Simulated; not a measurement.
# Te2W: the cost of one run

Method: DFT PBE+D3(BJ), scalar-relativistic, plane waves, PAW.

3 further runs of the same task are left out: 1 that didn't finish, 2 set aside as unsound or not needed.

### Step 1. The system as given

Symmetry: P-3m1, No. 164, trigonal system. The conventional cell has a = 3.454 Å, b = 3.454 Å, c = 32.000 Å, α = 90.00°, β = 90.00°, γ = 120.00°. Around W (site symmetry -3m) lie 6 Te at 2.74 Å. Te (site symmetry 3m) has 3 W at 2.74 Å as nearest neighbours.

Coordinates:

```cif
data_structure
_symmetry_space_group_name_H-M 'P-3m1'
_symmetry_Int_Tables_number 164
_cell_length_a 3.4540
_cell_length_b 3.4540
_cell_length_c 32.0000
_cell_angle_alpha 90.000
_cell_angle_beta 90.000
_cell_angle_gamma 120.000
_cell_volume 330.62
loop_
_atom_site_label
_atom_site_type_symbol
_atom_site_symmetry_multiplicity
_atom_site_Wyckoff_symbol
_atom_site_fract_x
_atom_site_fract_y
_atom_site_fract_z
_atom_site_occupancy
W1 W 1 b 0.00000 0.00000 0.50000 1
Te1 Te 2 d 0.33333 0.66667 0.55873 1
```

This sheet was relaxed beforehand with the same method; its gap on the mesh is none (metal).

### Step 3. The grid

Atoms count from 1 in the order of the input.

The upper layer of a bilayer is slid over the lower one; relaxed at each slide: nothing; the origin of the map has Te6 above Te2; the distance between the facing planes is held at 3.73 Å.

The axes are (1) slide of the upper layer along the first cell vector, from Te6 above Te2: 6 values from 0.000 to 0.833, periodic; (2) slide of the upper layer along the second cell vector, from Te6 above Te2: 6 values from 0.000 to 0.833, periodic.

Nothing else is relaxed. Points are written as (first, second).

The two vectors of the plane (Å): (3.454, 0.000, 0.000); (-1.727, 2.991, 0.000).

(The set-up runs are not shown.)

### Step 4. Point (0/6, 0/6) of the map's two axes

Input file input.yaml:

```yaml
crystal:
  lattice:
    - [3.4540060812, 0.0, 0.0]
    - [-1.7270030406, 2.9912570111, 0.0]
    - [0.0, 0.0, 25.0177446193]
  atoms:
    - { symbol: W, position: [0.0, 0.0, 0.2549964536] }
    - { symbol: Te, position: [0.3333333333, 0.6666666667, 0.3301205778] }
    - { symbol: Te, position: [0.6666666667, 0.3333333333, 0.1798723294] }
    - { symbol: W, position: [1.0, 1.0, 0.5543388773] }
    - { symbol: Te, position: [0.6666666667, 0.3333333333, 0.6294630015] }
    - { symbol: Te, position: [0.3333333333, 0.6666666667, 0.4792147531] }
basis:
  ecutwfc: 420
kpoints:
  mp_grid: { grid: [12, 12, 1] }
hamiltonian:
  xc: pbe
  pseudopotentials: { kind: paw, paw: { folder: soft_1 } }
  dispersion: d3bj
scf:
  occupations: { method: gaussian, width: 0.1 }
output:
  forces: true
  eigenvalues: true
  write_density: true
  write_potential: true
  elf: true
  volumetric_format: npy
efield:
  axis: 3
  dipole_correction: true
  ramp_width: 0.04
```

Run with:

```
> dft run input.yaml --threads 1 --pin off --max-ram 3072MiB --backend cpu --events-out ev --progress --plain --runs-dir out
```

**Question.** How long does this run take on 1 thread of Arm Neoverse N1, shared host, and how much memory does it need?

About 60 s, with a peak of 0.52 GiB.
